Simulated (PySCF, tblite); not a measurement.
# C4H4N−: metal-cation adducts

What do calculations give for the metal-cation adducts of C4H4N− (`[C-]#CCC=N`)?

Computed with tblite 0.8.0 and PySCF 2.14.0 and routines of our own; the level stands in each step. Atoms count from 0.

1 further run of the same task is left out (it didn't finish).

### 1 The system as given

9 atoms, charge -1, multiplicity 1; geometry from: start built from the parent or by distance geometry.

### 2 Relaxing the molecule with GFN2-xTB

Job settings and geometry (Å):

```
{"job": {"kind": "relax", "xc": "GFN2-xTB", "basis": "xTB"}, "charge": -1, "multiplicity": 1}
C      2.648500     1.461500    -0.701400
C      1.562200     0.466100    -0.233200
C      0.585800    -0.521400     0.225900
C     -0.804600    -0.013900    -0.170900
N     -1.730500     0.128500     0.747900
H      0.612700    -0.679600     1.294500
H      0.730800    -1.466800    -0.290700
H     -0.994400     0.179600    -1.212000
H     -2.583300     0.458000     0.289800
```

The run is started by

```sh
> OMP_NUM_THREADS=1 python redox_run.py task.json out
```

One launch serves the whole session: the jobs run in the order shown.

Output:

```text
step      E/eV     max force
  0    -365.64770   11.069
  1    -368.11255    1.495
  2    -368.16971    2.321
  3    -368.22872    1.127
  4    -368.26680    0.875
  5    -368.28354    0.521
  6    -368.29717    0.314
  7    -368.30529    0.279
  8    -368.30991    0.163
  9    -368.31258    0.153
 10    -368.31555    0.177
 11    -368.31789    0.189
 12    -368.32006    0.138
 13    -368.32220    0.144
 14    -368.32465    0.133
 15    -368.32751    0.176
 16    -368.33053    0.185
 17    -368.33358    0.174
 18    -368.33747    0.243
 19    -368.34254    0.256
 20    -368.34759    0.192
 21    -368.35144    0.168
 22    -368.35421    0.160
 23    -368.35682    0.161
 24    -368.35980    0.172
 25    -368.36215    0.146
 26    -368.36329    0.103
 27    -368.36382    0.073
 28    -368.36425    0.065
 29    -368.36465    0.057
 30    -368.36491    0.041
 31    -368.36505    0.054
 32    -368.36516    0.044
 33    -368.36530    0.031
 34    -368.36542    0.028
 35    -368.36547    0.016
 36    -368.36549    0.014
 37    -368.36551    0.013
 38    -368.36552    0.012
 39    -368.36554    0.013
 40    -368.36555    0.011
 41    -368.36556    0.010
 42    -368.36557    0.012
 43    -368.36558    0.009
```

The steps of the relaxation: (not every step is listed)

```
step  energy from step 0 (eV)  largest force (eV/Å)
   0                   0.0000               11.0692
   1                  -2.4649                1.4947
   2                  -2.5220                2.3206
   3                  -2.5810                1.1268
   4                  -2.6191                0.8752
   5                  -2.6358                0.5209
   6                  -2.6495                0.3143
   7                  -2.6576                0.2786
   8                  -2.6622                0.1629
  11                  -2.6702                0.1893
  14                  -2.6770                0.1326
  17                  -2.6859                0.1736
  20                  -2.6999                0.1918
  23                  -2.7091                0.1609
  26                  -2.7156                0.1027
  29                  -2.7169                0.0567
  32                  -2.7175                0.0440
  35                  -2.7178                0.0161
  38                  -2.7178                0.0124
  39                  -2.7178                0.0128
  40                  -2.7178                0.0106
  41                  -2.7179                0.0104
  42                  -2.7179                0.0120
  43                  -2.7179                0.0094
```

Distances of close pairs at the start and the end, largest changes first:

```
 bond  before (Å)  after (Å)  change (Å)
C0–C1       1.546      1.224      -0.322
C2–C3       1.532      1.461      -0.071
C1–C2       1.463      1.506      +0.044
C3–H7       1.076      1.107      +0.031
C3–N4       1.312      1.283      -0.029
C2–H5       1.081      1.097      +0.016
C2–H6       1.087      1.102      +0.015
N4–H8       1.023      1.023      +0.000
```

The end geometry stands in the next job.

### 3 Vibrational analysis with GFN2-xTB

Job settings and geometry (Å):

```
{"job": {"kind": "ir", "xc": "GFN2-xTB", "basis": "xTB"}, "charge": -1, "multiplicity": 1}
C      2.206879     1.448588    -0.540646
C      1.410174     0.576046    -0.220829
C      0.575963    -0.604796     0.202069
C     -0.754819    -0.120147    -0.156698
N     -1.602529     0.298280     0.711300
H      0.665160    -0.801113     1.277355
H      0.871664    -1.498865    -0.369564
H     -0.929222    -0.042338    -1.246780
H     -2.416146     0.756333     0.293434
```

Output:

```text
mode    cm-1     km/mol
  1     103.2     11.36
  2     223.4     15.67
  3     357.7      4.96
  4     390.9     24.24
  5     446.5     25.73
  6     683.8     29.47
  7     862.5      0.84
  8     922.4     23.11
  9     938.0      6.59
 10    1060.6      0.81
 11    1093.7     48.18
 12    1177.3      6.81
 13    1279.5     30.86
 14    1387.0     71.29
 15    1454.7     27.72
 16    1634.4    495.83
 17    2026.8     29.39
 18    2733.5    247.55
 19    2808.6    224.91
 20    2890.1    133.92
 21    3246.8    148.98
ZPE 165.809  H(298)-E 182.477  G(298)-E 91.774 kJ/mol  S 304.22 J/(mol K)
```

The strongest bands and the atoms that carry them (share of the mass-weighted mode):

```
cm⁻¹  km/mol                               atoms
1094    48.2           H6 36 %, H5 34 %, H8 14 %
1280    30.9           H8 37 %, H7 30 %, H5 12 %
1387    71.3  H7 51 %, N4 20 %, H8 14 %, C3 11 %
1634   495.8                    C3 62 %, N4 27 %
2734   247.6                             H7 92 %
2809   224.9                             H6 90 %
2890   133.9                             H5 92 %
3247   149.0                             H8 93 %
```

### 4 Relaxing the molecule at B3LYP/6-31G*

The job, as its differences from that of step 3:

```diff
@@ -1,2 +1,2 @@
-{"job": {"kind": "ir", "xc": "GFN2-xTB", "basis": "xTB"}, "charge": -1, "multiplicity": 1}
+{"job": {"xc": "B3LYP", "basis": "6-31G*", "grid": 1, "kind": "geom"}, "charge": -1, "multiplicity": 1}
 C      2.206879     1.448588    -0.540646
```

Output:

```text
step   0  E = -209.43829967  max force = 0.052053
step   1  E = -209.44471719  max force = 0.007065
step   2  E = -209.44610516  max force = 0.010520
step   3  E = -209.44640576  max force = 0.009354
step   4  E = -209.44655333  max force = 0.001064
step   5  E = -209.44656307  max force = 0.001394
step   6  E = -209.44657874  max force = 0.000187
step   7  E = -209.44657896  max force = 0.000071
optimisation converged
```

It took 37 s on 1 thread of Intel Xeon at 2.70GHz, shared host.

The steps of the relaxation:

```
step  energy from step 0 (eV)  largest force component (eV/Å)
   0                   0.0000                          2.6767
   1                  -0.1746                          0.3633
   2                  -0.2124                          0.5410
   3                  -0.2206                          0.4810
   4                  -0.2246                          0.0547
   5                  -0.2249                          0.0717
   6                  -0.2253                          0.0096
   7                  -0.2253                          0.0037
```

Distances of close pairs at the start and the end, largest changes first:

```
 bond  before (Å)  after (Å)  change (Å)
C2–C3       1.461      1.510      +0.049
C1–C2       1.506      1.470      -0.036
C0–C1       1.224      1.251      +0.027
C2–H6       1.102      1.112      +0.010
C2–H5       1.097      1.104      +0.007
C3–H7       1.107      1.101      -0.005
N4–H8       1.023      1.028      +0.005
C3–N4       1.283      1.282      -0.001
```

The final coordinates are the input of the step that follows.

```
                         at the end point                 value
  point group (found at 0.08 Å tolerance)                    C1
rotational constants (GHz, main isotopes)  19.392, 2.816, 2.616
```

### 5 Single point (C4H4N−): M06-2X/ma-def2-TZVP

Geometry: B3LYP/6-31G*.

Job settings and geometry (Å):

```
{"job": {"kind": "sp", "xc": "M06-2X", "basis": "ma-def2-TZVP", "grid": 3}, "charge": -1, "multiplicity": 1}
C      2.396460     1.371858    -0.573317
C      1.603587     0.482128    -0.192526
C      0.603806    -0.520994     0.202032
C     -0.771687    -0.010592    -0.155236
N     -1.740984     0.065019     0.680770
H      0.594929    -0.762756     1.278871
H      0.746858    -1.491652    -0.320882
H     -0.842129     0.346418    -1.194858
H     -2.552070     0.497791     0.220498
```

Output:

```text
coarse grid: 35728 points
cycle   1  E = -209.3640008691  dE =  6.085e-01  |g| = 5.673e-01  |ddm| = 2.517e+00
cycle   2  E = -209.3128550732  dE =  5.115e-02  |g| = 7.453e-01  |ddm| = 1.945e+01
cycle   3  E = -209.4670650419  dE = -1.542e-01  |g| = 1.216e-01  |ddm| = 1.853e+01
cycle   4  E = -209.4700121973  dE = -2.947e-03  |g| = 6.678e-02  |ddm| = 5.530e-01
cycle   5  E = -209.4710848248  dE = -1.073e-03  |g| = 1.335e-02  |ddm| = 3.399e-01
cycle   6  E = -209.4711254010  dE = -4.058e-05  |g| = 4.980e-03  |ddm| = 6.786e-02
cycle   7  E = -209.4711316360  dE = -6.235e-06  |g| = 2.014e-03  |ddm| = 3.608e-02
final grid: 109608 points
cycle   8  E = -209.4719903586  dE = -6.789e-06  |g| = 3.129e-03  |ddm| = 4.508e-02
cycle   9  E = -209.4719885172  dE =  1.841e-06  |g| = 4.419e-03  |ddm| = 9.476e-03
cycle  10  E = -209.4719924905  dE = -3.973e-06  |g| = 2.881e-04  |ddm| = 5.791e-03
cycle  11  E = -209.4719925070  dE = -1.647e-08  |g| = 1.724e-04  |ddm| = 8.729e-04
cycle  12  E = -209.4719925131  dE = -6.171e-09  |g| = 7.869e-05  |ddm| = 3.407e-04
converged SCF energy = -209.4719925131
```

It took 28 s on 1 thread of Intel Xeon at 2.70GHz, shared host.

### 6 Relaxing the molecule with GFN2-xTB

This step treats C₄H₄BeN+, `[C-]#CCC=N.[Be+2]`.

Job settings and geometry (Å):

```
{"job": {"kind": "relax", "xc": "GFN2-xTB", "basis": "xTB"}, "charge": 1, "multiplicity": 1}
C      2.412700     1.365700    -0.578600
C      1.592900     0.490800    -0.215500
C      0.621300    -0.528600     0.205200
C     -0.774200     0.004000    -0.175800
N     -1.744200     0.061200     0.692100
H      0.583900    -0.764500     1.270100
H      0.747300    -1.485800    -0.331900
H     -0.830700     0.355400    -1.189800
H     -2.543100     0.491000     0.219300
Be     3.491500     2.709000    -0.934000
```

Output:

```text
step      E/eV     max force
  0    -369.90144    3.986
  1    -370.05290    4.289
  2    -370.21351    1.702
  3    -370.34950    1.087
  4    -370.41479    1.488
  5    -370.43936    1.646
  6    -370.46746    0.489
  7    -370.48060    0.471
  8    -370.48976    0.249
  9    -370.49263    0.174
 10    -370.49685    0.207
 11    -370.50025    0.215
 12    -370.50295    0.159
 13    -370.50490    0.126
 14    -370.50687    0.161
 15    -370.50851    0.130
 16    -370.50946    0.109
 17    -370.50997    0.103
 18    -370.51052    0.086
 19    -370.51133    0.132
 20    -370.51222    0.137
 21    -370.51285    0.085
 22    -370.51327    0.064
 23    -370.51376    0.093
 24    -370.51451    0.125
 25    -370.51549    0.137
 26    -370.51643    0.100
 27    -370.51716    0.066
 28    -370.51779    0.087
 29    -370.51850    0.099
 30    -370.51914    0.090
 31    -370.51955    0.050
 32    -370.51979    0.043
 33    -370.51995    0.036
 34    -370.52007    0.038
 35    -370.52015    0.029
 36    -370.52019    0.020
 37    -370.52022    0.020
 38    -370.52025    0.016
 39    -370.52027    0.012
 40    -370.52029    0.011
 41    -370.52029    0.011
 42    -370.52030    0.009
```

Step by step: (not every step is listed)

```
step  energy from step 0 (eV)  largest force (eV/Å)
   0                   0.0000                3.9857
   1                  -0.1515                4.2890
   2                  -0.3121                1.7025
   3                  -0.4481                1.0868
   4                  -0.5134                1.4876
   5                  -0.5379                1.6457
   6                  -0.5660                0.4890
   7                  -0.5792                0.4706
   8                  -0.5883                0.2493
  10                  -0.5954                0.2069
  12                  -0.6015                0.1593
  14                  -0.6054                0.1611
  16                  -0.6080                0.1091
  18                  -0.6091                0.0865
  20                  -0.6108                0.1374
  22                  -0.6118                0.0640
  24                  -0.6131                0.1249
  26                  -0.6150                0.1001
  28                  -0.6164                0.0869
  30                  -0.6177                0.0896
  32                  -0.6184                0.0425
  34                  -0.6186                0.0380
  36                  -0.6188                0.0204
  37                  -0.6188                0.0204
  38                  -0.6188                0.0160
  39                  -0.6188                0.0116
  40                  -0.6189                0.0112
  41                  -0.6189                0.0107
  42                  -0.6189                0.0087
```

Close pairs (by a distance rule), those that changed most:

```
  bond  before (Å)  after (Å)  change (Å)
C0–Be9       1.759      1.585      -0.174
 C3–N4       1.303      1.239      -0.064
 C1–C2       1.470      1.408      -0.062
 C3–H7       1.075      1.093      +0.018
 C0–C1       1.253      1.236      -0.016
 N4–H8       1.023      1.014      -0.009
 C2–H6       1.105      1.096      -0.009
 C2–C3       1.542      1.534      -0.008
```

The next job starts from the end point, and lists it.

### 7 Harmonic vibrations with GFN2-xTB

Job settings and geometry (Å):

```
{"job": {"kind": "ir", "xc": "GFN2-xTB", "basis": "xTB"}, "charge": 1, "multiplicity": 1}
C      2.423477     1.383334    -0.484224
C      1.594924     0.515913    -0.184456
C      0.604680    -0.431675     0.136969
C     -0.804641     0.027599    -0.257390
N     -1.642568     0.111773     0.651167
H      0.598697    -0.609968     1.218632
H      0.811289    -1.377172    -0.376852
H     -0.933991     0.217420    -1.325722
H     -2.596334     0.374180     0.429331
Be     3.501897     2.486806    -0.846465
```

Output:

```text
mode    cm-1     km/mol
  1      55.6     11.48
  2     135.2     63.69
  3     199.6    141.31
  4     252.0     85.26
  5     367.8     12.06
  6     432.7     33.57
  7     483.8     14.15
  8     711.8    145.51
  9     810.8     23.29
 10     864.3     14.53
 11     897.7    267.82
 12     975.3     19.47
 13    1024.8     27.53
 14    1112.6     61.18
 15    1139.5    122.20
 16    1237.8     24.73
 17    1281.7     20.14
 18    1326.3     54.26
 19    1770.5    237.61
 20    2126.9    350.61
 21    2900.1     57.47
 22    2929.5     14.12
 23    2939.8     18.25
 24    3386.3      6.75
ZPE 175.627  H(298)-E 195.656  G(298)-E 96.703 kJ/mol  S 331.89 J/(mol K)
```

The strongest bands and the atoms that carry them (share of the mass-weighted mode):

```
cm⁻¹  km/mol                                atoms
 135    63.7  Be9 31 %, C3 23 %, C1 17 %, H7 16 %
 200   141.3           C0 35 %, Be9 33 %, C1 14 %
 252    85.3                    C0 59 %, Be9 16 %
 712   145.5  H8 30 %, Be9 17 %, H7 16 %, C3 12 %
 898   267.8            C2 32 %, H8 32 %, C3 19 %
1140   122.2                     H5 44 %, H6 12 %
1770   237.6                     C3 54 %, N4 41 %
2127   350.6                     C1 56 %, C0 42 %
```

### 8 Geometry optimisation at B3LYP/6-31G*

This step treats C4H4BeN+, `[C-]#CCC=N.[Be+2]`.

The job, as its differences from that of step 7:

```diff
@@ -1,2 +1,2 @@
-{"job": {"kind": "ir", "xc": "GFN2-xTB", "basis": "xTB"}, "charge": 1, "multiplicity": 1}
+{"job": {"xc": "B3LYP", "basis": "6-31G*", "grid": 1, "kind": "geom"}, "charge": 1, "multiplicity": 1}
 C      2.423477     1.383334    -0.484224
```

Output:

```text
step   0  E = -223.90526178  max force = 0.031959
step   1  E = -223.90909987  max force = 0.004658
step   2  E = -223.90935292  max force = 0.002757
step   3  E = -223.90926187  max force = 0.005087
step   4  E = -223.90953337  max force = 0.001870
step   5  E = -223.90954976  max force = 0.000855
step   6  E = -223.90957530  max force = 0.001026
step   7  E = -223.90960870  max force = 0.001248
step   8  E = -223.90962035  max force = 0.000799
step   9  E = -223.90962639  max force = 0.000294
optimisation converged
```

Run time: 54 s. Hardware: 1 thread of Intel Xeon at 2.70GHz, shared host.

Step by step: (the energy doesn't fall at every step)

```
step  energy from step 0 (eV)  largest force component (eV/Å)
   0                   0.0000                          1.6434
   1                  -0.1044                          0.2395
   2                  -0.1113                          0.1418
   3                  -0.1088                          0.2616
   4                  -0.1162                          0.0962
   5                  -0.1167                          0.0440
   6                  -0.1174                          0.0528
   7                  -0.1183                          0.0642
   8                  -0.1186                          0.0411
   9                  -0.1188                          0.0151
```

Distances of close pairs at the start and the end, largest changes first:

```
  bond  before (Å)  after (Å)  change (Å)
C0–Be9       1.585      1.538      -0.047
 C1–C2       1.408      1.445      +0.037
 C3–N4       1.239      1.263      +0.024
 N4–H8       1.014      1.025      +0.011
 C2–H6       1.096      1.101      +0.005
 C3–H7       1.093      1.097      +0.004
 C2–C3       1.534      1.537      +0.003
 C0–C1       1.236      1.234      -0.003
```

The final coordinates are the input of the step that follows.

```
                         at the end point                 value
  point group (found at 0.08 Å tolerance)                    C1
rotational constants (GHz, main isotopes)  14.711, 1.722, 1.622
```

### 9 Single point (C₄H₄BeN+): M06-2X/ma-def2-TZVP

Geometry: B3LYP/6-31G*.

Job settings and geometry (Å):

```
{"job": {"kind": "sp", "xc": "M06-2X", "basis": "ma-def2-TZVP", "grid": 3}, "charge": 1, "multiplicity": 1}
C      2.462611     1.372696    -0.448035
C      1.610181     0.520448    -0.185591
C      0.591047    -0.455237     0.124747
C     -0.819535     0.022356    -0.256379
N     -1.659914     0.196799     0.669930
H      0.596514    -0.656026     1.204669
H      0.824470    -1.395831    -0.397482
H     -0.995643     0.162236    -1.329876
H     -2.575236     0.480233     0.307329
Be     3.522341     2.450763    -0.729231
```

Output:

```text
coarse grid: 40816 points
cycle   1  E = -223.8240956880  dE =  1.254e+00  |g| = 4.847e-01  |ddm| = 1.397e+01
cycle   2  E = -223.8147248446  dE =  9.371e-03  |g| = 6.012e-01  |ddm| = 1.144e+01
cycle   3  E = -223.8914354327  dE = -7.671e-02  |g| = 1.078e-01  |ddm| = 1.567e+00
cycle   4  E = -223.8936240028  dE = -2.189e-03  |g| = 5.835e-02  |ddm| = 8.518e-01
cycle   5  E = -223.8945535927  dE = -9.296e-04  |g| = 2.255e-02  |ddm| = 3.155e-01
cycle   6  E = -223.8946704377  dE = -1.168e-04  |g| = 6.706e-03  |ddm| = 1.128e-01
cycle   7  E = -223.8946846331  dE = -1.420e-05  |g| = 2.107e-03  |ddm| = 7.117e-02
cycle   8  E = -223.8946861825  dE = -1.549e-06  |g| = 6.415e-04  |ddm| = 4.056e-02
final grid: 123328 points
cycle   9  E = -223.8954470644  dE = -8.175e-06  |g| = 9.679e-04  |ddm| = 2.628e-01
cycle  10  E = -223.8954472081  dE = -1.437e-07  |g| = 8.822e-04  |ddm| = 1.393e-02
cycle  11  E = -223.8954473629  dE = -1.548e-07  |g| = 2.695e-04  |ddm| = 4.133e-03
cycle  12  E = -223.8954473796  dE = -1.665e-08  |g| = 9.830e-05  |ddm| = 2.093e-03
cycle  13  E = -223.8954473820  dE = -2.444e-09  |g| = 1.879e-05  |ddm| = 4.512e-04
converged SCF energy = -223.8954473820
```

Wall time 43 s (1 thread of Intel Xeon at 2.70GHz, shared host); peak memory 0.68 GiB.

### 10 Single point (Be (+2)): M06-2X/ma-def2-TZVP

Geometry: atom.

Job settings and geometry (Å):

```
{"job": {"kind": "sp", "xc": "M06-2X", "basis": "ma-def2-TZVP", "grid": 3}, "charge": 2, "multiplicity": 1}
Be     0.000000     0.000000     0.000000
```

Output:

```text
coarse grid: 5088 points
cycle   1  E = -13.6574370992  dE =  1.005e+00  |g| = 7.297e-02  |ddm| = 1.207e+00
cycle   2  E = -13.6577717558  dE = -3.347e-04  |g| = 5.261e-03  |ddm| = 3.391e-02
cycle   3  E = -13.6577729075  dE = -1.152e-06  |g| = 1.073e-04  |ddm| = 1.067e-03
final grid: 13728 points
cycle   4  E = -13.6577634474  dE = -9.869e-10  |g| = 4.862e-06  |ddm| = 7.287e-05
converged SCF energy = -13.6577634474
```

Wall time 0.19 s (1 thread of Intel Xeon at 2.70GHz, shared host).

(Continued in part 2 of 3.)
